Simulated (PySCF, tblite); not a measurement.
# C8H12F6S3: electronic excitations, NMR shifts

Wanted: electronic excitations, NMR shifts for C8H12F6S3 (`FC(F)(F)CCSCCSCCSC(F)(F)F`).

Programs: tblite 0.8.0 and PySCF 2.14.0, with routines of our own; each step states its level. All values are computed. Atoms count from 0.

## 1. The system as given

29 atoms, charge 0, multiplicity 1; geometry from: force field, distance geometry or constructed start.

## 2. Geometry optimisation with GFN2-xTB

What the job is given:

```
{"job": {"kind": "relax", "xc": "GFN2-xTB", "basis": "xTB"}, "charge": 0, "multiplicity": 1}
F     -1.961600     2.420300     1.751200
C     -2.467000     1.349600     2.393800
F     -3.469200     1.770100     3.189100
F     -1.493300     0.865600     3.196800
C     -2.946900     0.296700     1.431700
C     -1.793100    -0.174500     0.557000
S     -2.372400    -1.432900    -0.628000
C     -0.762000    -1.947500    -1.327800
C     -0.218400    -0.918000    -2.312700
S      1.460400    -1.344900    -2.886100
C      2.448000    -0.837100    -1.434900
C      2.627700     0.678200    -1.377500
S      3.578300     1.232700     0.081300
C      2.413300     0.804400     1.358400
F      2.457300    -0.511800     1.646500
F      1.135900     1.084300     0.997300
F      2.662400     1.480200     2.505500
H     -3.746000     0.721000     0.809500
H     -3.374000    -0.539000     1.992900
H     -1.364900     0.668900     0.006100
H     -1.005900    -0.609100     1.184000
H     -0.928800    -2.901500    -1.845400
H     -0.076600    -2.139000    -0.492700
H     -0.866800    -0.883400    -3.201500
H     -0.201100     0.093800    -1.888900
H      1.966700    -1.233200    -0.532600
H      3.428300    -1.319900    -1.524400
H      1.673900     1.212700    -1.378400
H      3.183700     1.017700    -2.263700
```

The run is started by

```sh
OMP_NUM_THREADS=1 python large_run.py task.json out
```

This one command runs all jobs of the session in turn.

What it wrote:

```text
step      E/eV     max force
  0   -1670.47193    1.178
  1   -1670.53529    0.463
  2   -1670.55247    0.285
  3   -1670.55898    0.236
  4   -1670.56301    0.083
  5   -1670.56405    0.073
  6   -1670.56605    0.064
  7   -1670.56682    0.062
  8   -1670.56803    0.057
  9   -1670.56846    0.043
 10   -1670.56873    0.034
 11   -1670.56891    0.035
 12   -1670.56914    0.040
 13   -1670.56941    0.041
 14   -1670.56970    0.034
 15   -1670.56995    0.028
 16   -1670.57013    0.028
 17   -1670.57027    0.026
 18   -1670.57040    0.023
 19   -1670.57056    0.029
 20   -1670.57075    0.030
 21   -1670.57093    0.022
 22   -1670.57107    0.024
 23   -1670.57119    0.023
 24   -1670.57130    0.021
 25   -1670.57143    0.026
 26   -1670.57160    0.031
 27   -1670.57178    0.029
 28   -1670.57196    0.026
 29   -1670.57213    0.025
 30   -1670.57231    0.030
 31   -1670.57250    0.034
 32   -1670.57270    0.036
 33   -1670.57288    0.029
 34   -1670.57308    0.033
 35   -1670.57332    0.038
 36   -1670.57358    0.043
 37   -1670.57380    0.039
 38   -1670.57394    0.020
 39   -1670.57404    0.027
 40   -1670.57414    0.024
 41   -1670.57430    0.038
 42   -1670.57452    0.046
 43   -1670.57481    0.043
 44   -1670.57511    0.040
 45   -1670.57537    0.032
 46   -1670.57557    0.031
 47   -1670.57574    0.031
 48   -1670.57592    0.032
 49   -1670.57613    0.033
 50   -1670.57636    0.031
 51   -1670.57660    0.031
 52   -1670.57685    0.037
 53   -1670.57715    0.046
 54   -1670.57749    0.043
 55   -1670.57786    0.071
 56   -1670.57833    0.046
 57   -1670.57912    0.058
 58   -1670.57961    0.060
 59   -1670.58022    0.063
 60   -1670.58074    0.046
 61   -1670.58124    0.052
 62   -1670.58170    0.063
 63   -1670.58200    0.090
 64   -1670.58245    0.040
 65   -1670.58285    0.036
 66   -1670.58328    0.048
 67   -1670.58358    0.046
 68   -1670.58382    0.039
 69   -1670.58400    0.044
 70   -1670.58419    0.042
 71   -1670.58442    0.040
 72   -1670.58466    0.044
 73   -1670.58487    0.028
 74   -1670.58507    0.028
 75   -1670.58524    0.034
 76   -1670.58549    0.042
 77   -1670.58569    0.030
 78   -1670.58584    0.023
 79   -1670.58599    0.023
 80   -1670.58617    0.033
 81   -1670.58637    0.032
 82   -1670.58655    0.042
 83   -1670.58669    0.029
 84   -1670.58684    0.036
 85   -1670.58707    0.041
 86   -1670.58724    0.040
 87   -1670.58750    0.035
 88   -1670.58776    0.040
 89   -1670.58809    0.044
 90   -1670.58844    0.042
 91   -1670.58875    0.066
 92   -1670.58901    0.037
 93   -1670.58931    0.033
 94   -1670.58974    0.041
 95   -1670.58997    0.035
 96   -1670.59030    0.027
 97   -1670.59059    0.030
 98   -1670.59090    0.040
 99   -1670.59117    0.043
100   -1670.59142    0.051
101   -1670.59167    0.049
102   -1670.59192    0.052
103   -1670.59213    0.039
104   -1670.59229    0.036
105   -1670.59241    0.023
106   -1670.59253    0.018
```

The steps of the relaxation:

| step | energy from step 0 (eV) | largest force (eV/Å) |
| --- | --- | --- |
| 0 | 0.0000 | 1.1777 |
| 1 | -0.0634 | 0.4633 |
| 2 | -0.0805 | 0.2845 |
| 3 | -0.0871 | 0.2367 |
| 4 | -0.0911 | 0.0824 |
| 5 | -0.0921 | 0.0728 |
| 6 | -0.0941 | 0.0640 |
| 7 | -0.0949 | 0.0627 |
| 8 | -0.0961 | 0.0567 |
| 16 | -0.0982 | 0.0282 |
| 25 | -0.0995 | 0.0263 |
| 33 | -0.1010 | 0.0289 |
| 42 | -0.1026 | 0.0457 |
| 50 | -0.1044 | 0.0307 |
| 59 | -0.1083 | 0.0631 |
| 67 | -0.1117 | 0.0454 |
| 76 | -0.1136 | 0.0418 |
| 84 | -0.1149 | 0.0355 |
| 93 | -0.1174 | 0.0331 |
| 102 | -0.1200 | 0.0527 |
| 103 | -0.1202 | 0.0398 |
| 104 | -0.1204 | 0.0360 |
| 105 | -0.1205 | 0.0229 |
| 106 | -0.1206 | 0.0185 |

Close pairs (by a distance rule), those that changed most:

| bond | before (Å) | after (Å) | change (Å) |
| --- | --- | --- | --- |
| S12–C13 | 1.781 | 1.825 | +0.044 |
| C13–F16 | 1.354 | 1.320 | -0.035 |
| C13–F15 | 1.357 | 1.337 | -0.020 |
| C1–C4 | 1.505 | 1.517 | +0.012 |
| C8–H23 | 1.101 | 1.089 | -0.011 |
| C11–H28 | 1.100 | 1.089 | -0.011 |
| C10–C11 | 1.527 | 1.516 | -0.011 |
| C7–C8 | 1.525 | 1.515 | -0.010 |

The final coordinates are the input of the step that follows.

## 3. Electronic excitations: TDA PBE0/6-31G*

What the job is given:

```
{"job": {"kind": "uv", "basis": "6-31G*", "grid": 1, "kgrid": 0, "vcut": 1.5, "nstates": 6, "ntriplets": 2, "tda": true, "delta": [], "pop": true, "xc": "PBE0"}, "charge": 0, "multiplicity": 1}
F     -2.041968     2.360111     1.904061
C     -2.517397     1.258533     2.504630
F     -3.523535     1.656774     3.294594
F     -1.543878     0.817983     3.315457
C     -2.956822     0.208127     1.502945
C     -1.776421    -0.220058     0.642710
S     -2.348411    -1.418168    -0.618021
C     -0.740348    -1.897995    -1.330501
C     -0.180415    -0.819246    -2.234188
S      1.433405    -1.296144    -2.946082
C      2.524606    -0.975702    -1.518907
C      2.857677     0.500226    -1.423512
S      3.670482     0.934795     0.158707
C      2.179426     1.056963     1.204182
F      1.593829    -0.134581     1.404894
F      1.240353     1.828831     0.647453
F      2.484740     1.559246     2.385976
H     -3.745830     0.642400     0.885558
H     -3.367525    -0.640939     2.052211
H     -1.351884     0.646760     0.134208
H     -1.013262    -0.706757     1.252056
H     -0.932457    -2.808262    -1.897166
H     -0.073606    -2.127665    -0.498636
H     -0.837002    -0.655215    -3.087670
H     -0.046594     0.123502    -1.704815
H      2.023146    -1.344755    -0.626720
H      3.424917    -1.564410    -1.685144
H      1.976592     1.134372    -1.521580
H      3.576237     0.785495    -2.190182
```

With the program's defaults for keys left out, this is: TDA PBE0/6-31G*, vertical, gas phase, core orbitals frozen in the response, virtual orbitals cut by energy.

What it wrote:

```text
start: PBE on a coarse grid of 26237 points
cycle   1  E = -2103.9534197111  dE =  2.160e+00  |g| = 1.320e+00  |ddm| = 5.387e+00
cycle   2  E = -2103.1990428167  dE =  7.544e-01  |g| = 2.512e+00  |ddm| = 2.477e+00
cycle   3  E = -2104.2649394874  dE = -1.066e+00  |g| = 1.786e-01  |ddm| = 1.623e+00
cycle   4  E = -2104.2722724315  dE = -7.333e-03  |g| = 7.431e-02  |ddm| = 2.941e-01
cycle   5  E = -2104.2734487988  dE = -1.176e-03  |g| = 2.672e-02  |ddm| = 9.307e-02
cycle   6  E = -2104.2736249621  dE = -1.762e-04  |g| = 5.933e-03  |ddm| = 3.634e-02
final grid: 112697 points
cycle   7  E = -2104.3029994547  dE = -8.413e-03  |g| = 1.018e-01  |ddm| = 4.111e-01
cycle   8  E = -2104.3012574747  dE =  1.742e-03  |g| = 1.416e-01  |ddm| = 1.656e-01
cycle   9  E = -2104.3050166101  dE = -3.759e-03  |g| = 5.921e-03  |ddm| = 9.950e-02
cycle  10  E = -2104.3050247611  dE = -8.151e-06  |g| = 1.714e-03  |ddm| = 7.816e-03
cycle  11  E = -2104.3050235970  dE =  1.164e-06  |g| = 9.640e-04  |ddm| = 2.142e-03
cycle  12  E = -2104.3050263601  dE = -2.763e-06  |g| = 1.124e-04  |ddm| = 7.813e-04
cycle  13  E = -2104.3050261279  dE =  2.322e-07  |g| = 2.806e-05  |ddm| = 1.269e-04
converged SCF energy = -2104.3050261279

Static polarisability (au): isotropic 133.672, principal 96.807 146.211 157.998

Singlet excitations
state   eV       nm        f      main configurations
  1   5.5941    221.6   0.00741   H->L+1 0.60, H->L 0.19, H-1->L+2 0.09
  2   5.6602    219.0   0.01313   H->L 0.28, H-1->L 0.16, H-1->L+1 0.16
  3   5.8568    211.7   0.00137   H-2->L 0.68, H-1->L+1 0.13, H->L+2 0.10
  4   6.0522    204.9   0.00331   H->L 0.48, H-1->L+1 0.17, H-1->L 0.09
  5   6.2709    197.7   0.02764   H-1->L 0.66, H-1->L+1 0.10, H-2->L 0.10
  6   6.6929    185.2   0.00242   H->L+2 0.55, H-1->L+1 0.37

Triplet excitations (Tamm-Dancoff, eV): 5.0122 5.1126
```

Run time: 57 s. Hardware: 1 thread of Arm Neoverse N1, shared host; peak memory 0.6 GiB.

The orbitals next to the gap, with their largest atomic shares:

| orbital | eV | atoms |
| --- | --- | --- |
| HOMO−4 | -9.17 | S6 29 %, S9 19 %, C5 11 % |
| HOMO−3 | -8.78 | S9 33 %, S6 29 %, C8 8 % |
| HOMO−2 | -7.60 | S12 80 %, S9 6 % |
| HOMO−1 | -6.88 | S9 52 %, S6 34 % |
| HOMO | -6.53 | S6 53 %, S9 31 % |
| LUMO | 0.08 | S12 51 %, C13 17 %, C11 14 % |
| LUMO+1 | 0.65 | S6 37 %, S9 17 %, C5 11 % |
| LUMO+2 | 1.14 | S9 32 %, S6 13 %, C10 12 % |
| LUMO+3 | 1.50 | S12 30 %, C11 17 %, C13 15 % |

With each of the 6 states as a Gaussian band of 0.4 eV half-width at 1/e, the curve within the window shown has maxima at 200 nm (ε 1,400) L/(mol cm). Beyond the last state computed it falls off for lack of states. The curve at chosen wavelengths:

```
 nm  ε (L/mol/cm)
177            99
180           194
183           346
185           481
188           725
191           980
194          1196
197          1328
199          1363
202          1349
205          1289
208          1221
211          1164
213          1133
216          1085
219          1021
222           931
225           814
227           726
230           587
233           453
236           333
239           235
241           182
244           120
247            76
```

Ground-state properties from the same run:

| property | computed |
| --- | --- |
| dipole moment (D) | 1.63 |
| polarisability (Å³) | 19.81 |
| HOMO–LUMO gap (eV) | 6.61 |
| −ε(HOMO) (eV) | 6.53 |

## 4. NMR shifts: GIAO KT3/pcSseg-1

The job, as its differences from that of step 3:

```diff
@@ -1,2 +1,2 @@
-{"job": {"kind": "uv", "basis": "6-31G*", "grid": 1, "kgrid": 0, "vcut": 1.5, "nstates": 6, "ntriplets": 2, "tda": true, "delta": [], "pop": true, "xc": "PBE0"}, "charge": 0, "multiplicity": 1}
+{"job": {"kind": "nmr", "xc": "KT3", "basis": "pcSseg-1", "pop": false}, "charge": 0, "multiplicity": 1}
 F     -2.041968     2.360111     1.904061
```

Level: GIAO KT3/pcSseg-1 NMR shielding, non-relativistic, gas phase.

What it wrote:

```text
start: PBE on a coarse grid of 26237 points
cycle   1  E = -2103.6517470023  dE =  2.121e+00  |g| = 1.284e+00  |ddm| = 5.009e+00
cycle   2  E = -2102.9439678882  dE =  7.078e-01  |g| = 2.474e+00  |ddm| = 2.036e+00
cycle   3  E = -2103.9340703594  dE = -9.901e-01  |g| = 1.658e-01  |ddm| = 1.348e+00
cycle   4  E = -2103.9394782952  dE = -5.408e-03  |g| = 8.771e-02  |ddm| = 2.698e-01
cycle   5  E = -2103.9411413473  dE = -1.663e-03  |g| = 2.614e-02  |ddm| = 9.000e-02
cycle   6  E = -2103.9412909978  dE = -1.497e-04  |g| = 7.010e-03  |ddm| = 3.336e-02
final grid: 235378 points
cycle   7  E = -2126.1192423656  dE = -3.882e-02  |g| = 4.305e-01  |ddm| = 6.353e-01
cycle   8  E = -2126.0859007578  dE =  3.334e-02  |g| = 6.180e-01  |ddm| = 6.059e-01
cycle   9  E = -2126.1397439315  dE = -5.384e-02  |g| = 8.628e-02  |ddm| = 3.949e-01
cycle  10  E = -2126.1409797606  dE = -1.236e-03  |g| = 1.852e-02  |ddm| = 7.739e-02
cycle  11  E = -2126.1410612684  dE = -8.151e-05  |g| = 4.602e-03  |ddm| = 2.467e-02
cycle  12  E = -2126.1410657556  dE = -4.487e-06  |g| = 8.789e-04  |ddm| = 6.455e-03
cycle  13  E = -2126.1410672778  dE = -1.522e-06  |g| = 4.185e-04  |ddm| = 1.175e-03
cycle  14  E = -2126.1410662035  dE =  1.074e-06  |g| = 1.003e-04  |ddm| = 5.938e-04
cycle  15  E = -2126.1410651680  dE =  1.035e-06  |g| = 2.604e-05  |ddm| = 1.137e-04
converged SCF energy = -2126.1410651680

GIAO shielding tensors (ppm)
atom      isotropic    diamagn.    paramagn.     s11        s22        s33       span
  0 F      249.476     480.912    -231.436    161.333    252.025    335.070    173.737
  1 C       52.323     243.203    -190.880     49.209     52.030     55.732      6.523
  2 F      240.507     463.763    -223.256    154.874    230.981    335.666    180.792
  3 F      249.978     480.409    -230.431    162.394    254.245    333.293    170.899
  4 C      148.050     251.501    -103.451    129.714    144.815    169.620     39.906
  5 C      149.543     256.193    -106.649    124.093    156.734    167.803     43.709
  6 S      495.185    1059.417    -564.231    382.891    407.609    695.055    312.164
  7 C      145.241     252.337    -107.096    123.434    141.779    170.511     47.077
  8 C      149.027     250.020    -100.993    125.509    149.108    172.464     46.955
  9 S      474.269    1057.062    -582.793    388.339    418.824    615.644    227.304
 10 C      147.667     251.110    -103.443    126.279    142.373    174.350     48.072
 11 C      147.568     251.606    -104.038    125.528    141.767    175.409     49.880
 12 S      375.747    1054.852    -679.105    180.340    341.138    605.763    425.423
 13 C       43.914     237.943    -194.030     29.534     45.172     57.034     27.500
 14 F      203.174     482.801    -279.627    126.833    169.750    312.938    186.105
 15 F      215.545     481.978    -266.433    119.850    213.292    313.492    193.643
 16 F      220.408     468.699    -248.291    148.948    203.007    309.269    160.321
 17 H       29.674      28.752       0.922     24.900     30.155     33.966      9.065
 18 H       29.486      28.229       1.257     24.938     29.669     33.850      8.911
 19 H       28.531      37.640      -9.109     22.355     30.720     32.517     10.163
 20 H       29.130      36.978      -7.848     24.266     29.680     33.445      9.179
 21 H       29.147      30.936      -1.789     22.826     29.345     35.270     12.444
 22 H       28.857      34.259      -5.402     24.540     29.521     32.510      7.970
 23 H       29.326      30.910      -1.584     23.209     29.597     35.171     11.962
 24 H       28.908      35.098      -6.190     23.446     30.595     32.681      9.235
 25 H       28.782      33.495      -4.713     24.027     29.600     32.719      8.691
 26 H       29.132      30.012      -0.881     23.347     28.744     35.303     11.956
 27 H       28.541      32.801      -4.260     25.093     29.606     30.926      5.833
 28 H       28.968      29.296      -0.328     23.149     28.564     35.191     12.042
```

Wall time 58 s (1 thread of Arm Neoverse N1, shared host); peak memory 0.58 GiB.

Shifts follow as δ = σ(reference) − σ, with reference shieldings (ppm) from runs at the same level and on the same kind of geometry: ¹H TMS 31.76, ¹³C TMS 184.7, ¹⁹F CFCl3 142.4. The references are single molecules in the gas phase. Atoms listed in one row are averaged.

| atoms | environment | σ (ppm) | δ (ppm) |
| --- | --- | --- | --- |
| C13 | CF3 carbon | 43.9 | 140.8 |
| C1 | CF3 carbon | 52.3 | 132.4 |
| C7 | sp3 CH2 bonded to S | 145.2 | 39.5 |
| C11 | sp3 CH2 bonded to S | 147.6 | 37.2 |
| C10 | sp3 CH2 bonded to S | 147.7 | 37.1 |
| C4 | sp3 CH2 | 148.0 | 36.7 |
| C8 | sp3 CH2 bonded to S | 149.0 | 35.7 |
| C5 | sp3 CH2 bonded to S | 149.5 | 35.2 |
| H27, H28 | hydrogen on an sp3 CH2 bonded to S | 28.75 | 3.01 |
| H19, H20 | hydrogen on an sp3 CH2 bonded to S | 28.83 | 2.93 |
| H25, H26 | hydrogen on an sp3 CH2 bonded to S | 28.96 | 2.80 |
| H21, H22 | hydrogen on an sp3 CH2 bonded to S | 29.00 | 2.76 |
| H23, H24 | hydrogen on an sp3 CH2 bonded to S | 29.12 | 2.64 |
| H17, H18 | hydrogen on an sp3 CH2 | 29.58 | 2.18 |
| F14, F15, F16 | fluorine of an SCF3 group | 213.0 | -70.7 |
| F0, F2, F3 | fluorine of a CF3 group | 246.7 | -104.3 |
| S12 | sulfide sulfur | 376 | – |
| S9 | sulfide sulfur | 474 | – |
| S6 | sulfide sulfur | 495 | – |

## 5. Summary of results

```
                                                                quantity                                                 value
                                            lowest singlet (PBE0/6-31G*)                           5.59 eV (222 nm), f = 0.007
                                brightest single state of those computed                           state 5, 6.27 eV, f = 0.028
                                                          lowest triplet                                               5.01 eV
                                   ¹³C shifts against TMS (KT3/pcSseg-1)  140.8, 132.4, 39.5, 37.2, 37.1, 36.7, 35.7, 35.2 ppm
   ¹H shifts against TMS (KT3/pcSseg-1, means over atoms taken as alike)                3.01, 2.93, 2.80, 2.76, 2.64, 2.18 ppm
¹⁹F shifts against CFCl3 (KT3/pcSseg-1, means over atoms taken as alike)                                     -70.7, -104.3 ppm
                                          shieldings of S (KT3/pcSseg-1)                     S12 375.7, S9 474.3, S6 495.2 ppm
```

What this shows: The lowest singlet, at 5.59 eV, is HOMO→LUMO+1 0.60, HOMO→LUMO 0.19 and is weak; of the 6 states computed, the strongest absorption comes from state 5 at 6.27 eV. The lowest triplet lies 0.58 eV below the lowest singlet. At KT3/pcSseg-1: The widest tensor belongs to S12: span 425 ppm, with a paramagnetic part of -679 ppm.
